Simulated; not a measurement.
# SnPb5Se6: further runs on a relaxed guess, part 4 of 4

The task, for SnPb5Se6: see whether it has a gap, which orbitals make up the states near it and how charge is shared, tighten the relaxation and compute its phonons.

DFT PBE, scalar-relativistic, plane waves, PAW. The steps go on from the part before.

### 5 Variant: symmetry.detect false

input.yaml

```yaml
crystal:
  lattice:
    - [4.3799260624, 0.0, 0.0]
    - [0.0, 4.3799260624, 0.0]
    - [0.0, 0.0, 18.5839518865]
  atoms:
    - { symbol: Sn, position: [0.0, 0.0, 0.0] }
    - { symbol: Pb, position: [0.5, 0.5, 0.834588916] }
    - { symbol: Pb, position: [0.0, 0.0, 0.667548788] }
    - { symbol: Pb, position: [0.5, 0.5, 0.5] }
    - { symbol: Pb, position: [0.0, 0.0, 0.332451212] }
    - { symbol: Pb, position: [0.5, 0.5, 0.165411084] }
    - { symbol: Se, position: [0.0, 0.0, 0.836455659] }
    - { symbol: Se, position: [0.5, 0.5, 0.6670383338] }
    - { symbol: Se, position: [0.0, 0.0, 0.5] }
    - { symbol: Se, position: [0.5, 0.5, 0.3329616662] }
    - { symbol: Se, position: [0.0, 0.0, 0.163544341] }
    - { symbol: Se, position: [0.5, 0.5, 0.0] }
  symmetry: { detect: false }
basis:
  ecutwfc: 420
kpoints:
  mp_grid: { grid: [8, 8, 2] }
hamiltonian:
  xc: pbe
scf:
  occupations: { method: gaussian, width: 0.01 }
output:
  forces: true
  eigenvalues: true
  stress: true
```

Started as:

```bash
dft run input.yaml --threads 4 --pin off --max-ram 8192MiB --backend cpu --events-out ev --progress --plain --runs-dir out
```

Standard output (excerpt; [...] marks lines left out):

```text
Warning: RAYON_NUM_THREADS=4 ignored (pool sized by the plan → 4); use --threads N
[...]
Pseudopotentials: kind: paw
Pseudopotential: Sn, paw, valence charge 14, recommended cutoff 420 eV (normal), Sn.paw
Pseudopotential: Pb, paw, valence charge 14, recommended cutoff 420 eV (normal), Pb.paw
Pseudopotential: Se, paw, valence charge 16, recommended cutoff 420 eV (normal), Se.paw
Functional definition: PBE
[...]
Crystal: 12 atoms, lattice volume = 356.510 Å³
[...]
  atom   5  Pb    -0.00000005     0.00000006     0.00010807
  atom   6  Pb     0.00000002     0.00000001    -0.00016581
  atom   7  Se     0.00000000     0.00000001     0.00041141
  atom   8  Se     0.00000001     0.00000000    -0.00005228
[...]
--- Stress (GPa, compression-positive) ---
       -0.000377       0.000000      -0.000000
        0.000000      -0.000377       0.000000
       -0.000000       0.000000      -0.000719
  P = ⅓ Tr σ = -0.0005 GPa (-0.005 kbar)
--- Band table (eV; the first three rows and the last of 68) ---
[...]
```

It took 52 s on 4 threads of Intel Xeon Platinum 8375C at 2.90GHz (Ice Lake), shared host; peak memory 2.2 GiB.

```
    run     ending  energy change  pressure (GPa)  gap (eV)  force (eV/Å)  cycles  time
 step 4  converged              0             0.0      0.08          0.00       -  65 s
variant  converged   0.0 meV/atom             0.0      0.08          0.00       7  52 s
```

With the changed use of symmetry the energy agrees within 0.5 meV/atom.

### 6 Phonons on a q mesh

input.yaml

```yaml
crystal:
  lattice:
    - [4.3799260624, 0.0, 0.0]
    - [0.0, 4.3799260624, 0.0]
    - [0.0, 0.0, 18.5839518865]
  atoms:
    - { symbol: Sn, position: [0.0, 0.0, 0.0] }
    - { symbol: Pb, position: [0.5, 0.5, 0.834588916] }
    - { symbol: Pb, position: [0.0, 0.0, 0.667548788] }
    - { symbol: Pb, position: [0.5, 0.5, 0.5] }
    - { symbol: Pb, position: [0.0, 0.0, 0.332451212] }
    - { symbol: Pb, position: [0.5, 0.5, 0.165411084] }
    - { symbol: Se, position: [0.0, 0.0, 0.836455659] }
    - { symbol: Se, position: [0.5, 0.5, 0.6670383338] }
    - { symbol: Se, position: [0.0, 0.0, 0.5] }
    - { symbol: Se, position: [0.5, 0.5, 0.3329616662] }
    - { symbol: Se, position: [0.0, 0.0, 0.163544341] }
    - { symbol: Se, position: [0.5, 0.5, 0.0] }
basis:
  ecutwfc: 420
kpoints:
  mp_grid: { grid: [8, 8, 2] }
hamiltonian:
  xc: pbe
scf:
  occupations: { method: gaussian, width: 0.01 }
output:
  eigenvalues: true
phonons:
  method: dfpt
  qmesh: [2, 2, 1]
  temperatures: { t_max: 1000, t_step: 100 }
  qpath:
    path:
      - [[0.0, 0.0, 0.0], [0.0, 0.5, 0.0], [0.5, 0.5, 0.0], [0.0, 0.0, 0.0], [0.0, 0.0, 0.5], [0.0, 0.5, 0.5], [0.5, 0.5, 0.5], [0.0, 0.0, 0.5]]
      - [[0.0, 0.5, 0.0], [0.0, 0.5, 0.5]]
      - [[0.5, 0.5, 0.0], [0.5, 0.5, 0.5]]
    npoints: 8
```

Started as:

```bash
dft run input.yaml --threads 4 --pin off --max-ram 8192MiB --backend cpu --events-out ev --progress --plain --runs-dir out
```

Standard output:

```text
Warning: RAYON_NUM_THREADS=4 ignored (pool sized by the plan → 4); use --threads N
Engine: dft, x86_64-unknown-linux-gnu
Pseudopotentials: kind: paw
Pseudopotential: Sn, paw, valence charge 14, recommended cutoff 420 eV (normal), Sn.paw
Pseudopotential: Pb, paw, valence charge 14, recommended cutoff 420 eV (normal), Pb.paw
Pseudopotential: Se, paw, valence charge 16, recommended cutoff 420 eV (normal), Se.paw
Functional definition: PBE
  parameter kappa = 0.804
  parameter beta = 0.06672455060314922
  exchange = pbe_x(kappa = kappa, mu = beta*pi^2/3)
  correlation = pbe_c(beta = beta)
Crystal: 12 atoms, lattice volume = 356.510 Å³
Basis set: ecut = 420 eV, 7063 PW (Γ), exchange–correlation on 60×60×250 points (8 copies of the dense FFT grid, shifted against one another)
Bands: 108, of which v1, the nominal top of the filled ones, is band 90 counted from 1 (89 counted from 0)
Symmetry: 16 space group operations
k-points: 30 of 128
Non-local potential: Sn, projectors of the file, l = 0: 2, l = 1: 2, l = 2: 2, l = 3: 2
Non-local potential: Pb, projectors of the file, l = 0: 2, l = 1: 2, l = 2: 2, l = 3: 2
Non-local potential: Se, projectors of the file, l = 0: 2, l = 1: 2, l = 2: 3, l = 3: 1
PAW form: soft (Blöchl's): semilocal exchange-correlation on the pseudo side does not see the compensation charge
PAW one-centre angular grid: Sn, 590 points (default); XC on 64 Gauss nodes
PAW one-centre angular grid: Pb, 590 points (default); XC on 64 Gauss nodes
PAW one-centre angular grid: Se, 590 points (default); XC on 64 Gauss nodes
Initial density: superposition of atomic densities (neutral atoms: chi_scale 0, normalization atom), corrected by the library's trained network
Initial wavefunctions: pseudopotential atomic-orbital guess
Functional: x = pbe(κ = 0.804, μ = 0.2195149727645171), c = pbe(β = 0.06672455060314922)
SCF iter   1: F=—  HF=-98377.245074 eV  |F-HF|=—  |Δ(HF+E_count)|=         —  Δρ=6.18e-4  dr2=1.89e-3  ethr=1.77e-3  ⟨swp⟩=6.1  Hψ=11970  notcnv=0  defer=11
preconditioner: auto → Resta (q_TF=auto, 2.435 Å⁻¹)  ε∞=3.1  [insulator: Δε(μ)=0.093 eV  Ē_g=14.715 eV  σ=0.010 eV  W_gap=1.00  n_scr=86 (ndim 8)  ℏωp=21.5 eV  f_vac=0.024  D(μ)=0.00/eV (n_scr^D=0)  ε∞_Penn≈3.1]
SCF iter   2: F=—  HF=-98377.239102 eV  |F-HF|=—  |Δ(HF+E_count)|=   5.97e-3  Δρ=4.49e-4  dr2=5.48e-4  ethr=1.05e-6  ⟨swp⟩=2.7  Hψ=6813  notcnv=0  defer=362
SCF iter   3: F=—  HF=-98377.239230 eV  |F-HF|=—  |Δ(HF+E_count)|=   1.28e-4  Δρ=2.24e-4  dr2=1.73e-4  ethr=3.04e-7  ⟨swp⟩=2.0  Hψ=5554  notcnv=0  defer=362
SCF iter   4: F=—  HF=-98377.239336 eV  |F-HF|=—  |Δ(HF+E_count)|=   1.06e-4  Δρ=7.78e-5  dr2=1.36e-4  ethr=9.60e-8  ⟨swp⟩=2.0  Hψ=4683  notcnv=0  defer=362
SCF iter   5: F=—  HF=-98377.239318 eV  |F-HF|=—  |Δ(HF+E_count)|=   1.81e-5  Δρ=3.89e-5  dr2=6.15e-6  ethr=7.53e-8  ⟨swp⟩=2.0  Hψ=3258  notcnv=0  defer=362
SCF iter   6: F=—  HF=-98377.239173 eV  |F-HF|=—  |Δ(HF+E_count)|=   1.45e-4  Δρ=1.18e-5  dr2=1.01e-6  ethr=3.42e-9  ⟨swp⟩=2.1  Hψ=4690  notcnv=0  defer=362
SCF iter   7: F=—  HF=-98377.239173 eV  |F-HF|=—  |Δ(HF+E_count)|=   4.09e-7  Δρ=4.28e-6  dr2=5.94e-8  ethr=5.60e-10  ⟨swp⟩=2.0  Hψ=5574  notcnv=0  defer=362
SCF iter   8: F=—  HF=-98377.239174 eV  |F-HF|=—  |Δ(HF+E_count)|=   1.55e-7  Δρ=1.41e-6  dr2=6.64e-9  ethr=3.30e-11  ⟨swp⟩=2.0  Hψ=5124  notcnv=0  defer=362
SCF iter   9: F=—  HF=-98377.239174 eV  |F-HF|=—  |Δ(HF+E_count)|=   4.51e-9  Δρ=6.11e-7  dr2=1.12e-9  ethr=3.69e-12  ⟨swp⟩=2.0  Hψ=5574  notcnv=0  defer=362
SCF iter  10: F=—  HF=-98377.239174 eV  |F-HF|=—  |Δ(HF+E_count)|=  3.93e-10  Δρ=1.17e-7  dr2=6.38e-11  ethr=1.00e-12  ⟨swp⟩=2.1  Hψ=5409  notcnv=0  defer=362
SCF iter  11: F=-98377.239174 eV  HF=-98377.239174 eV  |F-HF|=0.00e0  |Δ(HF+E_count)|=  5.82e-11  Δρ=4.29e-8  dr2=6.53e-12  ethr=1.00e-12  ⟨swp⟩=11.7  Hψ=19967  notcnv=0
SCF 1 converged in 11 iterations: F = -98377.239174 eV  dr2 = 6.53e-12
NSCF: frozen V_eff on 30 k-points
NSCF: frozen V_eff on 50 k-points
DFPT response loops at q = (0, 0, 0) (fractional): preconditioner auto → Resta (q_TF=auto, 2.435 Å⁻¹)  ε∞=26.9 (no band partly filled); β = 1.00, the filter's whole step (`scf.mixing.beta` (0.50) is not read by the response loops at its default; to damp them type it under 1.00, their step now; it binds the ground state too); Broyden in place of MSR1
NSCF: frozen V_eff on 100 k-points
DFPT response loops at q = (0, -0.5, 0) (fractional): mixed as the last ones told, above
NSCF: frozen V_eff on 100 k-points
DFPT response loops at q = (-0.5, -0.5, 0) (fractional): mixed as the last ones told, above
```

It took 39 min on 4 threads of Intel Xeon Platinum 8375C at 2.90GHz (Ice Lake), shared host.

Time ran out before the run ended; nothing from it is used below.

### 7 Zone-centre modes

input.yaml: that of step 6 with these lines changed.

```diff
@@ -30,9 +30 @@
   method: dfpt
-  qmesh: [2, 2, 1]
-  temperatures: { t_max: 1000, t_step: 100 }
-  qpath:
-    path:
-      - [[0.0, 0.0, 0.0], [0.0, 0.5, 0.0], [0.5, 0.5, 0.0], [0.0, 0.0, 0.0], [0.0, 0.0, 0.5], [0.0, 0.5, 0.5], [0.5, 0.5, 0.5], [0.0, 0.0, 0.5]]
-      - [[0.0, 0.5, 0.0], [0.0, 0.5, 0.5]]
-      - [[0.5, 0.5, 0.0], [0.5, 0.5, 0.5]]
-    npoints: 8
```

Started as:

```bash
dft run input.yaml --threads 4 --pin off --max-ram 8192MiB --backend cpu --events-out ev --progress --plain --runs-dir out
```

Standard output:

```text
Warning: RAYON_NUM_THREADS=4 ignored (pool sized by the plan → 4); use --threads N
Engine: dft, x86_64-unknown-linux-gnu
Pseudopotentials: kind: paw
Pseudopotential: Sn, paw, valence charge 14, recommended cutoff 420 eV (normal), Sn.paw
Pseudopotential: Pb, paw, valence charge 14, recommended cutoff 420 eV (normal), Pb.paw
Pseudopotential: Se, paw, valence charge 16, recommended cutoff 420 eV (normal), Se.paw
Functional definition: PBE
  parameter kappa = 0.804
  parameter beta = 0.06672455060314922
  exchange = pbe_x(kappa = kappa, mu = beta*pi^2/3)
  correlation = pbe_c(beta = beta)
Crystal: 12 atoms, lattice volume = 356.510 Å³
Basis set: ecut = 420 eV, 7063 PW (Γ), exchange–correlation on 60×60×250 points (8 copies of the dense FFT grid, shifted against one another)
Bands: 108, of which v1, the nominal top of the filled ones, is band 90 counted from 1 (89 counted from 0)
Symmetry: 16 space group operations
k-points: 50 of 128 (irreducible under 2 space group operations, time reversal used)
Non-local potential: Sn, projectors of the file, l = 0: 2, l = 1: 2, l = 2: 2, l = 3: 2
Non-local potential: Pb, projectors of the file, l = 0: 2, l = 1: 2, l = 2: 2, l = 3: 2
Non-local potential: Se, projectors of the file, l = 0: 2, l = 1: 2, l = 2: 3, l = 3: 1
PAW form: soft (Blöchl's): semilocal exchange-correlation on the pseudo side does not see the compensation charge
PAW one-centre angular grid: Sn, 590 points (default); XC on 64 Gauss nodes
PAW one-centre angular grid: Pb, 590 points (default); XC on 64 Gauss nodes
PAW one-centre angular grid: Se, 590 points (default); XC on 64 Gauss nodes
Initial density: superposition of atomic densities (neutral atoms: chi_scale 0, normalization atom), corrected by the library's trained network
Initial wavefunctions: pseudopotential atomic-orbital guess
Functional: x = pbe(κ = 0.804, μ = 0.2195149727645171), c = pbe(β = 0.06672455060314922)
SCF iter   1: F=—  HF=-98377.245039 eV  |F-HF|=—  |Δ(HF+E_count)|=         —  Δρ=6.17e-4  dr2=1.88e-3  ethr=1.77e-3  ⟨swp⟩=6.1  Hψ=19903  notcnv=0  defer=20
preconditioner: auto → Resta (q_TF=auto, 2.435 Å⁻¹)  ε∞=3.1  [insulator: Δε(μ)=0.093 eV  Ē_g=14.715 eV  σ=0.010 eV  W_gap=1.00  n_scr=86 (ndim 8)  ℏωp=21.5 eV  f_vac=0.024  D(μ)=0.00/eV (n_scr^D=0)  ε∞_Penn≈3.1]
SCF iter   2: F=—  HF=-98377.239105 eV  |F-HF|=—  |Δ(HF+E_count)|=   5.93e-3  Δρ=4.50e-4  dr2=5.50e-4  ethr=1.05e-6  ⟨swp⟩=2.6  Hψ=11277  notcnv=0  defer=603
SCF iter   3: F=—  HF=-98377.239225 eV  |F-HF|=—  |Δ(HF+E_count)|=   1.20e-4  Δρ=2.24e-4  dr2=1.74e-4  ethr=3.05e-7  ⟨swp⟩=2.0  Hψ=9277  notcnv=0  defer=603
SCF iter   4: F=—  HF=-98377.239338 eV  |F-HF|=—  |Δ(HF+E_count)|=   1.13e-4  Δρ=7.83e-5  dr2=1.38e-4  ethr=9.64e-8  ⟨swp⟩=2.0  Hψ=7802  notcnv=0  defer=603
SCF iter   5: F=—  HF=-98377.239318 eV  |F-HF|=—  |Δ(HF+E_count)|=   1.95e-5  Δρ=3.91e-5  dr2=6.15e-6  ethr=7.66e-8  ⟨swp⟩=2.0  Hψ=5441  notcnv=0  defer=603
SCF iter   6: F=—  HF=-98377.239173 eV  |F-HF|=—  |Δ(HF+E_count)|=   1.45e-4  Δρ=1.18e-5  dr2=1.02e-6  ethr=3.42e-9  ⟨swp⟩=2.3  Hψ=7830  notcnv=0  defer=603
SCF iter   7: F=—  HF=-98377.239173 eV  |F-HF|=—  |Δ(HF+E_count)|=   3.92e-7  Δρ=4.28e-6  dr2=5.98e-8  ethr=5.69e-10  ⟨swp⟩=2.0  Hψ=9292  notcnv=0  defer=603
SCF iter   8: F=—  HF=-98377.239174 eV  |F-HF|=—  |Δ(HF+E_count)|=   1.55e-7  Δρ=1.42e-6  dr2=6.69e-9  ethr=3.32e-11  ⟨swp⟩=2.0  Hψ=8542  notcnv=0  defer=603
SCF iter   9: F=—  HF=-98377.239174 eV  |F-HF|=—  |Δ(HF+E_count)|=   4.50e-9  Δρ=6.08e-7  dr2=1.12e-9  ethr=3.71e-12  ⟨swp⟩=2.0  Hψ=9292  notcnv=0  defer=603
SCF iter  10: F=—  HF=-98377.239174 eV  |F-HF|=—  |Δ(HF+E_count)|=  3.49e-10  Δρ=1.18e-7  dr2=6.52e-11  ethr=1.00e-12  ⟨swp⟩=2.0  Hψ=9042  notcnv=0  defer=603
SCF iter  11: F=-98377.239174 eV  HF=-98377.239174 eV  |F-HF|=2.91e-11  |Δ(HF+E_count)|=  5.82e-11  Δρ=4.33e-8  dr2=6.76e-12  ethr=1.00e-12  ⟨swp⟩=11.5  Hψ=33070  notcnv=0
SCF 1 converged in 11 iterations: F = -98377.239174 eV  dr2 = 6.76e-12
DFPT response loops at Γ: preconditioner auto → Resta (q_TF=auto, 2.435 Å⁻¹)  ε∞=26.9 (no band partly filled); β = 1.00, the filter's whole step (`scf.mixing.beta` (0.50) is not read by the response loops at its default; to damp them type it under 1.00, their step now; it binds the ground state too); Broyden in place of MSR1
```

It took 13 min on 4 threads of Intel Xeon Platinum 8375C at 2.90GHz (Ice Lake), shared host.

Time ran out before the run ended; nothing from it is used below.

### 8 Summary of results

What follows sums up all 4 parts.

| quantity | value |
| --- | --- |
| gap | 0.08 eV, direct on the path |

In words: It has a gap of 0.08 eV, with the valence top at R and the conduction bottom at R on the path. Of the projected weight, the top eV of the valence band is Se 4p (69 %) and Pb 6s (11 %), and the lowest eV of the conduction band Pb 6p (59 %) and Sn 5p (16 %). Spin-orbit coupling is left out, which matters for the bands of Pb.
